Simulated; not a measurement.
# InTe4W: a trial structure relaxed, part 4 of 4

Where does this trial cell of InTe4W go when cell and atoms are let free?

DFT PBE, scalar-relativistic, plane waves, PAW. Earlier steps stand in the parts before.

## 5. Full relaxation

The end of the coarse run is made exact in the group found at a tolerance of 0.06 Å and reduced to its primitive cell.

The input, input.yaml:

```yaml
crystal:
  lattice:
    - [8.8189433329, 0.0, 0.0]
    - [-4.4094716665, 7.6374289608, 0.0]
    - [0.0, 0.0, 3.365354894]
  atoms:
    - { symbol: In, position: [0.6666666667, 0.3333333333, 0.0] }
    - { symbol: Te, position: [0.3333333333, 0.6666666667, 0.0] }
    - { symbol: Te, position: [0.7190185411, 0.8595092705, 0.5] }
    - { symbol: Te, position: [0.1404907295, 0.8595092705, 0.5] }
    - { symbol: Te, position: [0.1404907295, 0.2809814589, 0.5] }
    - { symbol: W, position: [0.0, 0.0, 0.0] }
basis:
  ecutwfc: 420
kpoints:
  mp_grid: { grid: [6, 6, 12] }
hamiltonian:
  xc: pbe
scf:
  occupations: { method: gaussian, width: 0.1 }
output:
  forces: true
  stress: true
  eigenvalues: true
  write_density: true
  write_potential: true
  elf: true
  volumetric_format: npy
relax:
  adjacent_minimum: "off"
  f_tol: 0.01
  max_steps: 80
  cell: { stress_tol: 0.05 }
```

Started as:

```bash
> dft run input.yaml --threads 1 --pin off --max-ram 2560MiB --backend cpu --events-out ev --progress --plain --runs-dir out
```

What it wrote:

```text
Warning: RAYON_NUM_THREADS=1 ignored (pool sized by the plan → 1); use --threads N
Engine: dft, x86_64-unknown-linux-gnu
Pseudopotentials: kind: paw
Pseudopotential: In, paw, valence charge 13, recommended cutoff 420 eV (normal), In.paw
Pseudopotential: Te, paw, valence charge 16, recommended cutoff 420 eV (normal), Te.paw
Pseudopotential: W, paw, valence charge 14, recommended cutoff 420 eV (normal), W.paw
Functional definition: PBE
  parameter kappa = 0.804
  parameter beta = 0.06672455060314922
  exchange = pbe_x(kappa = kappa, mu = beta*pi^2/3)
  correlation = pbe_c(beta = beta)
Crystal: 6 atoms, lattice volume = 226.670 Å³
Basis set: ecut = 420 eV, 4445 PW (Γ), exchange–correlation on 120×120×48 points (8 copies of the dense FFT grid, shifted against one another)
Bands: 55, of which v1, the nominal top of the filled ones, is band 46 counted from 1 (45 counted from 0)
Symmetry: 12 space group operations
Space group: P-6m2 (ITA 187), of the structure as read, at distance tolerance 6.1e-5 Å
k-points: 49 of 432 (time reversal used)
Non-local potential: In, projectors of the file, l = 0: 2, l = 1: 2, l = 2: 2, l = 3: 2
Non-local potential: Te, projectors of the file, l = 0: 2, l = 1: 2, l = 2: 2, l = 3: 2
Non-local potential: W, projectors of the file, l = 0: 3, l = 1: 2, l = 2: 2, l = 3: 1
PAW form: soft (Blöchl's): semilocal exchange-correlation on the pseudo side does not see the compensation charge
PAW one-centre angular grid: In, 590 points (default); XC on 64 Gauss nodes
PAW one-centre angular grid: Te, 590 points (default); XC on 64 Gauss nodes
PAW one-centre angular grid: W, 590 points (default); XC on 64 Gauss nodes
Initial density: superposition of atomic densities (neutral atoms: chi_scale 0, normalization atom), corrected by the library's trained network
Initial wavefunctions: pseudopotential atomic-orbital guess
Functional: x = pbe(κ = 0.804, μ = 0.2195149727645171), c = pbe(β = 0.06672455060314922)
SCF iter   1: F=—  HF=-43900.533957 eV  |F-HF|=—  |Δ(HF+E_count)|=         —  Δρ=8.78e-3  dr2=8.46e-1  ethr=1.77e-3  ⟨swp⟩=8.4  Hψ=10919  notcnv=0
preconditioner: auto → LDOS  [metal: Δε(μ)=0.018 eV  Ē_g=9.387 eV  σ=0.100 eV  W_gap=0.10  n_scr=44 (ndim 8)  ℏωp=16.2 eV  f_vac=0.160  D(μ)=3.68/eV (n_scr^D=18)  β→1.0]
SCF iter   2: F=—  HF=-43900.486100 eV  |F-HF|=—  |Δ(HF+E_count)|=   4.79e-2  Δρ=7.11e-3  dr2=4.83e-1  ethr=9.30e-4  ⟨swp⟩=3.0  Hψ=3960  notcnv=0  defer=116
SCF iter   3: F=—  HF=-43900.443666 eV  |F-HF|=—  |Δ(HF+E_count)|=   4.24e-2  Δρ=1.61e-3  dr2=2.38e-2  ethr=5.30e-4  ⟨swp⟩=2.3  Hψ=3330  notcnv=0  defer=116
SCF iter   4: F=—  HF=-43900.441839 eV  |F-HF|=—  |Δ(HF+E_count)|=   1.83e-3  Δρ=2.46e-4  dr2=3.85e-4  ethr=2.62e-5  ⟨swp⟩=2.0  Hψ=2937  notcnv=0  defer=116
SCF iter   5: F=—  HF=-43900.441818 eV  |F-HF|=—  |Δ(HF+E_count)|=   2.07e-5  Δρ=9.37e-5  dr2=3.55e-5  ethr=4.24e-7  ⟨swp⟩=2.2  Hψ=3571  notcnv=0  defer=116
SCF iter   6: F=—  HF=-43900.441859 eV  |F-HF|=—  |Δ(HF+E_count)|=   4.14e-5  Δρ=2.83e-5  dr2=4.84e-6  ethr=3.90e-8  ⟨swp⟩=2.0  Hψ=4702  notcnv=0  defer=116
SCF iter   7: F=—  HF=-43900.441859 eV  |F-HF|=—  |Δ(HF+E_count)|=   1.76e-7  Δρ=7.43e-6  dr2=1.53e-7  ethr=5.32e-9  ⟨swp⟩=2.1  Hψ=3439  notcnv=0  defer=116
SCF iter   8: F=-43900.441859 eV  HF=-43900.441859 eV  |F-HF|=5.06e-9  |Δ(HF+E_count)|=   6.14e-8  Δρ=2.17e-6  dr2=1.10e-8  ethr=1.10e-10  ⟨swp⟩=16.4  Hψ=19864  notcnv=0
SCF 1 converged in 8 iterations: F = -43900.441859 eV  dr2 = 1.10e-8
relax step   1: F+E_penalty+E_count = -43900.44185911 eV  Δ(F+E_penalty+E_count) = +0.000e0 eV  max|allowed force component| = 1.794e-2 eV/Å  Δτ_max = 0.0000 Å  P = +0.114 GPa  Ω = 226.670 Å³  (8 SCF iters, dr2 threshold 1.00e-7 eV, accepted)
Crystal: 6 atoms, lattice volume = 227.216 Å³
Initial density: handed on by an earlier stage of this run
Initial wavefunctions: those handed on with the density
iter 1 solved again at ethr=1.03e-6 eV; its pass at ethr=3.10e-3 eV (dr2=9.40e-4 eV) is discarded
SCF iter   1: F=—  HF=-43900.442333 eV  |F-HF|=—  |Δ(HF+E_count)|=         —  Δρ=3.31e-4  dr2=8.72e-4  ethr=1.03e-6  ⟨swp⟩=2.7  Hψ=12047  notcnv=0
preconditioner: auto → LDOS  [metal: Δε(μ)=0.020 eV  Ē_g=9.383 eV  σ=0.100 eV  W_gap=0.11  n_scr=44 (ndim 8)  ℏωp=16.2 eV  f_vac=0.171  D(μ)=3.55/eV (n_scr^D=18)  β→1.0]
SCF iter   2: F=—  HF=-43900.442281 eV  |F-HF|=—  |Δ(HF+E_count)|=   5.25e-5  Δρ=2.43e-4  dr2=5.02e-4  ethr=9.58e-7  ⟨swp⟩=2.0  Hψ=3320  notcnv=0
SCF iter   3: F=—  HF=-43900.442232 eV  |F-HF|=—  |Δ(HF+E_count)|=   4.90e-5  Δρ=4.66e-5  dr2=1.46e-5  ethr=5.52e-7  ⟨swp⟩=2.0  Hψ=2965  notcnv=0
SCF iter   4: F=—  HF=-43900.442276 eV  |F-HF|=—  |Δ(HF+E_count)|=   4.42e-5  Δρ=1.27e-5  dr2=7.83e-7  ethr=1.61e-8  ⟨swp⟩=2.0  Hψ=4926  notcnv=0
SCF iter   5: F=-43900.442276 eV  HF=-43900.442276 eV  |F-HF|=2.17e-8  |Δ(HF+E_count)|=   4.35e-8  Δρ=4.14e-6  dr2=4.68e-8  ethr=2.19e-10  ⟨swp⟩=12.5  Hψ=19267  notcnv=0
SCF 2 converged in 5 iterations: F = -43900.442276 eV  dr2 = 4.68e-8
relax step   2: F+E_penalty+E_count = -43900.44227595 eV  Δ(F+E_penalty+E_count) = -4.168e-4 eV  max|allowed force component| = 1.829e-2 eV/Å  Δτ_max = 0.0016 Å  P = -0.081 GPa  Ω = 227.216 Å³  energy of the carried Pulay correction = -8.174e-5 eV  (5 SCF iters, dr2 threshold 2.00e-7 eV, accepted)
Crystal: 6 atoms, lattice volume = 226.867 Å³
iter 1 solved again at ethr=2.44e-7 eV; its pass at ethr=3.10e-3 eV (dr2=2.22e-4 eV) is discarded
SCF iter   1: F=—  HF=-43900.442405 eV  |F-HF|=—  |Δ(HF+E_count)|=         —  Δρ=1.55e-4  dr2=2.08e-4  ethr=2.44e-7  ⟨swp⟩=2.0  Hψ=11860  notcnv=0
preconditioner: auto → LDOS  [metal: Δε(μ)=0.021 eV  Ē_g=9.388 eV  σ=0.100 eV  W_gap=0.12  n_scr=44 (ndim 8)  ℏωp=16.2 eV  f_vac=0.168  D(μ)=3.61/eV (n_scr^D=18)  β→1.0]
SCF iter   2: F=—  HF=-43900.442399 eV  |F-HF|=—  |Δ(HF+E_count)|=   6.53e-6  Δρ=8.09e-5  dr2=5.63e-5  ethr=2.29e-7  ⟨swp⟩=2.0  Hψ=2963  notcnv=0
SCF iter   3: F=—  HF=-43900.442366 eV  |F-HF|=—  |Δ(HF+E_count)|=   3.29e-5  Δρ=2.02e-5  dr2=3.46e-6  ethr=6.19e-8  ⟨swp⟩=2.0  Hψ=3157  notcnv=0
SCF iter   4: F=—  HF=-43900.442444 eV  |F-HF|=—  |Δ(HF+E_count)|=   7.80e-5  Δρ=3.44e-6  dr2=5.90e-8  ethr=3.80e-9  ⟨swp⟩=2.2  Hψ=3746  notcnv=0
SCF iter   5: F=-43900.442444 eV  HF=-43900.442444 eV  |F-HF|=1.33e-8  |Δ(HF+E_count)|=   7.44e-9  Δρ=2.38e-6  dr2=1.46e-8  ethr=2.30e-11  ⟨swp⟩=10.5  Hψ=18498  notcnv=0
SCF 3 converged in 5 iterations: F = -43900.442444 eV  dr2 = 1.46e-8
relax step   3: F+E_penalty+E_count = -43900.44244388 eV  Δ(F+E_penalty+E_count) = -1.679e-4 eV  max|allowed force component| = 9.181e-3 eV/Å  Δτ_max = 0.0007 Å  P = -0.012 GPa  Ω = 226.867 Å³  energy of the carried Pulay correction = -2.944e-5 eV  (5 SCF iters, dr2 threshold 2.09e-8 eV, accepted)
Initial wavefunctions: pseudopotential atomic-orbital guess (no wavefunctions were taken with the density)
iter 1 solved again at ethr=6.60e-7 eV; its pass at ethr=3.10e-3 eV (dr2=6.00e-4 eV) is discarded
SCF iter   1: F=—  HF=-43900.442385 eV  |F-HF|=—  |Δ(HF+E_count)|=         —  Δρ=2.08e-5  dr2=4.17e-8  ethr=6.60e-7  ⟨swp⟩=3.5  Hψ=17139  notcnv=0
eigensolver tolerance schedule: the retry pair's looser diagonalisation over-reported the residual by 14378.04 of it (diagonalisation noise at an unbounded share of the residual, at the tolerance the schedule requests for it); recorded, not acted on — ethr = c·dr2/N_el stays at c = 1.0e-1
preconditioner: auto → LDOS  [metal: Δε(μ)=0.022 eV  Ē_g=9.388 eV  σ=0.100 eV  W_gap=0.13  n_scr=44 (ndim 8)  ℏωp=16.2 eV  f_vac=0.169  D(μ)=3.59/eV (n_scr^D=18)  β→1.0]
SCF iter   2: F=—  HF=-43900.442471 eV  |F-HF|=—  |Δ(HF+E_count)|=   8.53e-5  Δρ=3.20e-6  dr2=2.23e-8  ethr=4.59e-11  ⟨swp⟩=3.9  Hψ=7786  notcnv=0
SCF iter   3: F=—  HF=-43900.442471 eV  |F-HF|=—  |Δ(HF+E_count)|=   1.18e-7  Δρ=1.40e-6  dr2=1.53e-9  ethr=2.45e-11  ⟨swp⟩=2.0  Hψ=4751  notcnv=0
SCF iter   4: F=—  HF=-43900.442471 eV  |F-HF|=—  |Δ(HF+E_count)|=   1.07e-7  Δρ=2.60e-7  dr2=1.48e-10  ethr=1.69e-12  ⟨swp⟩=2.0  Hψ=4734  notcnv=0
SCF iter   5: F=-43900.442471 eV  HF=-43900.442471 eV  |F-HF|=0.00e0  |Δ(HF+E_count)|=   1.68e-9  Δρ=4.65e-8  dr2=8.25e-12  ethr=1.00e-12  ⟨swp⟩=9.2  Hψ=14215  notcnv=0
SCF 4 converged in 5 iterations: F = -43900.442471 eV  dr2 = 8.25e-12
relax step   4: F+E_penalty+E_count = -43900.44247067 eV  Δ(F+E_penalty+E_count) = -2.678e-5 eV  max|allowed force component| = 9.162e-3 eV/Å  Δτ_max = 0.0000 Å  P = -0.012 GPa  Ω = 226.867 Å³  stress off target by 1.22e-2 GPa  SCF on the basis re-selected at this cell (its energy is not comparable with the rows above)  (5 SCF iters)
basis re-selected at this cell: Δ(F+E_penalty+E_count) = -2.678e-5 eV, ΔP = -0.000 GPa vs the last step (what re-selecting the basis moved, of the pressure what is left beyond the Pulay correction that the steps carried, after the strain that the cell walked since its last selection, with what the two solves' SCF thresholds leave and, on support functions, any second-order correction that the steps lacked; it is no measure of the basis error at this ecutwfc). This SCF's stress stands 1.22e-2 GPa from its target on what of the cell is left free (relax.cell.stress_tol is 5.00e-2 GPa) and its largest allowed force component is 9.16e-3 eV/Å (relax.f_tol is 1.00e-2 eV/Å): within both
SCF converged after 5 iterations
Free energy (F): -43900.442471 eV
Harris-Foulkes:  -43900.442471 eV  (|F-HF|=0.00e0)
Internal energy: -43900.424522 eV  (E = F + TS)
E sigma→0 (E₀):  -43900.433496 eV
Entropy (-TS):   -0.017949 eV (-2.991 meV/atom)
Fermi energy:    7.063293 eV
--- Per-component energies (eV) ---
  E_band       = -1508.165645
  E_kinetic    = 1407.676086
  E_local      = -10230.213761  (includes V_loc(G=0)·N_el)
  E_nonlocal   = -872.795337
  E_hartree    = 5438.685659
  E_xc         = -976.491374
  E_vxc        = -749.998277  (∫ρ·V_xc dr)
  E_paw        = -31361.905091  (= ΣΔE_a)
  E_vpaw       = -1940.204790  (= ΣTr[D̂ρ^β])
  E_aug_tail   = -0.000777  (compensation charges beyond the density's cutoff)
  E_ewald      = -7305.379927
  E_smearing   = -0.017949  (= −TS)
  E_closure    = 0.000000  (closes the sum)
  Σ components = -43900.442471   (vs F -43900.442471, Δ=0.00e0)
--- Forces (eV/Å), atoms counted from 1 ---
  atom   1  In     0.00000000     0.00000000     0.00000000
  atom   2  Te    -0.00000000    -0.00000000    -0.00000000
  atom   3  Te    -0.00793477    -0.00458114     0.00000000
  atom   4  Te     0.00793477    -0.00458114    -0.00000000
  atom   5  Te    -0.00000000     0.00916228     0.00000000
  atom   6  W     -0.00000000    -0.00000000    -0.00000000
  max |Σ_I F_I| component: 1.13e-17 eV/Å
--- Stress (GPa, compression-positive) ---
       -0.011546       0.000000      -0.000000
        0.000000      -0.011546      -0.000000
       -0.000000      -0.000000      -0.012160
  P = ⅓ Tr σ = -0.0118 GPa (-0.118 kbar)
--- Band table (eV; the first three rows and the last of 49) ---
  k-point 0: bands = ["-67.0995", "-31.4249", "-31.4249", "-31.2482", "-29.7190", "-29.7148", "-29.7148", "-29.7063", "-29.7063", "-29.6730", "-29.6200", "-29.6200", "-29.6194", "-29.5934", "-29.5934", "-29.5887", "-29.5856", "-29.5748", "-29.5737", "-29.5737", "-29.5198", "-29.5198", "-29.4071", "-29.4071", "-8.1716", "-8.1716", "-8.1505", "-7.9996", "-7.9996", "-5.6156", "-4.3303", "-4.3303", "-3.8131", "1.3249", "2.2260", "3.0231", "3.0231", "3.8672", "3.8672", "5.7176", "5.7176", "5.8224", "5.9637", "7.4616", "7.4616", "7.6269", "7.6269", "7.7810", "8.9787", "8.9787", "9.5159", "10.7383", "10.7383", "11.3233", "12.1968"]
  k-point 1: bands = ["-67.0993", "-31.4251", "-31.4251", "-31.2557", "-29.7168", "-29.7128", "-29.7128", "-29.7051", "-29.7051", "-29.6762", "-29.6206", "-29.6206", "-29.6200", "-29.5933", "-29.5933", "-29.5886", "-29.5837", "-29.5740", "-29.5740", "-29.5726", "-29.5202", "-29.5202", "-29.4071", "-29.4071", "-8.1709", "-8.1709", "-8.1328", "-8.0062", "-8.0062", "-5.5286", "-4.2734", "-4.2734", "-3.7405", "1.4150", "2.3274", "3.0279", "3.0279", "3.9442", "3.9442", "5.5420", "5.5420", "5.6907", "5.8900", "7.4246", "7.4246", "7.5734", "7.6735", "7.6735", "8.8390", "8.9930", "8.9930", "10.4386", "10.4386", "11.4053", "12.2718"]
  k-point 2: bands = ["-67.0986", "-31.4256", "-31.4256", "-31.2763", "-29.7111", "-29.7073", "-29.7073", "-29.7014", "-29.7014", "-29.6839", "-29.6220", "-29.6220", "-29.6215", "-29.5932", "-29.5932", "-29.5885", "-29.5791", "-29.5750", "-29.5750", "-29.5665", "-29.5215", "-29.5215", "-29.4069", "-29.4069", "-8.1689", "-8.1689", "-8.0842", "-8.0239", "-8.0239", "-5.2735", "-4.1092", "-4.1092", "-3.5330", "1.6849", "2.5952", "3.0127", "3.0127", "4.1735", "4.1735", "4.8174", "5.1692", "5.1692", "6.0849", "6.9318", "6.9318", "7.2215", "7.7950", "7.9913", "7.9913", "9.0486", "9.0486", "10.1985", "10.1985", "11.4864", "11.7308"]
  k-point 48: bands = ["-67.0960", "-31.4277", "-31.4277", "-31.3602", "-29.7159", "-29.6859", "-29.6856", "-29.6850", "-29.6849", "-29.6827", "-29.6279", "-29.6275", "-29.6275", "-29.5934", "-29.5933", "-29.5881", "-29.5794", "-29.5783", "-29.5664", "-29.5419", "-29.5271", "-29.5266", "-29.4064", "-29.4064", "-8.1611", "-8.1611", "-8.0956", "-8.0956", "-7.8839", "-3.4901", "-3.3026", "-3.2341", "-2.7293", "1.3121", "2.3039", "2.3116", "2.7260", "3.6647", "3.8476", "4.1439", "4.8526", "5.5947", "5.9651", "6.1284", "6.6113", "6.7755", "6.8657", "6.9925", "7.5871", "9.0956", "9.6596", "9.8572", "10.6520", "10.8336", "11.5627"]
--- Relaxed structure (3 steps of the walk, 3 accepted, 1 SCFs on fresh bases) ---
  F+E_penalty+E_count = -43900.44247067 eV   max|allowed force component| = 9.162e-3 eV/Å   (the final SCF, on the basis selected at the relaxed cell)
  cell:  # Å, volume = 226.8668 Å³
    - [8.80870799094575, 2.8834103469900467e-11, 0.0]
    - [-4.4043539954978455, 7.628564894663587, 0.0]
    - [0.0, 0.0, 3.3761042314128504]
  atoms:
    - { symbol: In, position: [0.6666666666666665, 0.33333333333333337, 0.0] }
    - { symbol: Te, position: [0.33333333333333337, 0.6666666666666669, 0.0] }
    - { symbol: Te, position: [0.7188943161003564, 0.8594471580501782, 0.5000000000000001] }
    - { symbol: Te, position: [0.1405528419498217, 0.8594471580501782, 0.5000000000000001] }
    - { symbol: Te, position: [0.1405528419498218, 0.28110568389964363, 0.5000000000000001] }
    - { symbol: W, position: [-2.9288093134519365e-17, -6.158441756301938e-18, 0.0] }
```

Run time: 8.6 min. Hardware: 1 thread of Intel Xeon at 2.50GHz (Skylake/Cascade Lake), shared host; peak memory 0.78 GiB.

Step by step:

```csv
step,energy from step 1 (eV/cell),largest force component (eV/Å),pressure (GPa),volume (Å³)
1,0.0000,0.0179,0.11,226.67
2,-0.0004,0.0183,-0.08,227.22
3,-0.0006,0.0092,-0.01,226.87
4,-0.0006,0.0092,-0.01,226.87
```

Step 1 is the start. Step 4 repeats the geometry before it on a plane-wave basis chosen anew for that cell, so its energy need not be comparable with the rows above.

|  | before | after | change |
| --- | --- | --- | --- |
| a (Å) | 8.819 | 8.809 | -0.1 % |
| b (Å) | 8.819 | 8.809 | -0.1 % |
| c (Å) | 3.365 | 3.376 | +0.3 % |
| volume (Å³/atom) | 37.78 | 37.81 | +0.1 % |
| shortest distance (Å) | 2.727 | 2.729 | +0.1 % |
| space group (0.01 Å) | P-6m2 | P-6m2 | same |

The run keeps the 12 symmetry operations of the start, so it could not have lowered the symmetry.

Density in a lattice plane of the grid's cell (edges 8.81 and 8.81 Å, at 0.000 of the third edge), which holds In and Te and W.

Ten even steps from ' ' (0.01 e/Å³) to '@' (15.76 e/Å³):
```
--..                                        ..--
                                              ..
                                                
                                                
                ..::..                          
              --##**::                          
            ..##@@==                            
            ..--::                              
                                                
                                                
                                                
                                ::::..          
                              --##++..          
                            ..==++::            
                            ......              
                                                
                                                
  ..                                            
----::                                        ..
::--..                                      ..--
```
Columns run along the first of these edges and rows up along the second, over one cell in 24 and 20 even steps from the bottom left corner. Atoms in the plane (fractional): In at (0.67, 0.33), Te at (0.33, 0.67), W at (1.00, 1.00).

ELF in the same plane.

Ten even steps from '0' (0.00) to '9' (0.72):
```
873443110011110012343488
534432111366521112453368
244321126999841112443222
332111489888951112333112
221115875457851111222122
100158730047841001110111
001498401169820000000000
003897413699510000000000
015998778996100001221000
014689888641000233333200
001234432100013344433310
000111110000133421343300
001111100000334000343100
112222110002342002432000
234443210002343234320001
345543210002334433200012
233322110001333321000122
576311110000111100011112
879412210000000000122239
068233210000000001233286
```
Columns run along the first of these edges and rows up along the second, over one cell in 24 and 20 even steps from the bottom left corner. Atoms in the plane (fractional): In at (0.67, 0.33), Te at (0.33, 0.67), W at (1.00, 1.00).

Both are smooth fields of the valence electrons: close to the nuclei they are not physical.

Maxima of ELF outside the ion cores: 0.82 beside Te, off the lines to its neighbours, 1.4 Å from Te; 0.63 on the Te–W line, 1.3 Å from Te; 0.51 between the atoms, 1.6 Å from In.

## 6. Variant: occupations.method tetrahedron_uncorrected, width left out

The input, input.yaml:

```yaml
crystal:
  lattice:
    - [8.8087079909, 0.0, 0.0]
    - [-4.4043539955, 7.6285648947, 0.0]
    - [0.0, 0.0, 3.3761042314]
  atoms:
    - { symbol: In, position: [0.6666666667, 0.3333333333, 0.0] }
    - { symbol: Te, position: [0.3333333333, 0.6666666667, 0.0] }
    - { symbol: Te, position: [0.7188943161, 0.8594471581, 0.5] }
    - { symbol: Te, position: [0.1405528419, 0.8594471581, 0.5] }
    - { symbol: Te, position: [0.1405528419, 0.2811056839, 0.5] }
    - { symbol: W, position: [0.0, 0.0, 0.0] }
basis:
  ecutwfc: 420
kpoints:
  mp_grid: { grid: [6, 6, 12] }
hamiltonian:
  xc: pbe
scf:
  occupations: { method: tetrahedron_uncorrected }
output:
  forces: true
  eigenvalues: true
  stress: true
```

Started as:

```bash
> dft run input.yaml --threads 1 --pin off --max-ram 2560MiB --backend cpu --events-out ev --progress --plain --runs-dir out
```

What it wrote, shortened:

```text
Warning: RAYON_NUM_THREADS=1 ignored (pool sized by the plan → 1); use --threads N
[...]
[... 5 set-up lines as earlier in the session ...]
[...]
Crystal: 6 atoms, lattice volume = 226.867 Å³
[...]
  atom   3  Te    -0.02662848    -0.01537396    -0.00000000
  atom   4  Te     0.02662848    -0.01537396     0.00000000
  atom   5  Te    -0.00000000     0.03074793     0.00000000
  atom   6  W     -0.00000000    -0.00000000    -0.00000000
[...]
--- Stress (GPa, compression-positive) ---
        0.045123      -0.000000      -0.000000
       -0.000000       0.045123      -0.000000
       -0.000000      -0.000000       0.101028
  P = ⅓ Tr σ = 0.0638 GPa (0.638 kbar)
--- Band table (eV; the first three rows and the last of 49) ---
[...]
```

Run time: 1.9 min. Hardware: 1 thread of Intel Xeon at 2.50GHz (Skylake/Cascade Lake), shared host; peak memory 0.73 GiB.

```tsv
run	ending	energy change	pressure (GPa)	gap (eV)	force (eV/Å)	cycles	time
step 5	converged	0	0.0	0.00	0.01	-	8.6 min
variant	converged	+8.9 meV/atom (σ→0)	0.1	0.00	0.03	10	1.9 min
```

Changing the smearing moves the energy by +8.9 meV/atom (σ→0 values), and the largest force goes from 0.01 to 0.03 eV/Å.

## 7. What came out

What follows sums up all 4 parts. Changes of volume or cell count from the first structure of part 1.

```
                              quantity                                                                       value
symmetry at the end (tolerance 0.05 Å)                                                 space group P-6m2 (No. 187)
                     conventional cell  a = 8.809 Å, b = 8.809 Å, c = 3.376 Å, α = 90.00°, β = 90.00°, γ = 120.00°
                                volume                                                               37.81 Å³/atom
              energy over the elements                                                               +0.34 eV/atom
                       gap on the mesh                                                                none (metal)
```

The space group P-6m2 (No. 187) is kept, and the volume per atom grows by 21.1 % from the first guess. The formation energy is positive, so the separate elements lie lower. No finished test with a distortion of lower symmetry is shown, so the end may be a saddle point. The runs treat Te, W without spin-orbit coupling.
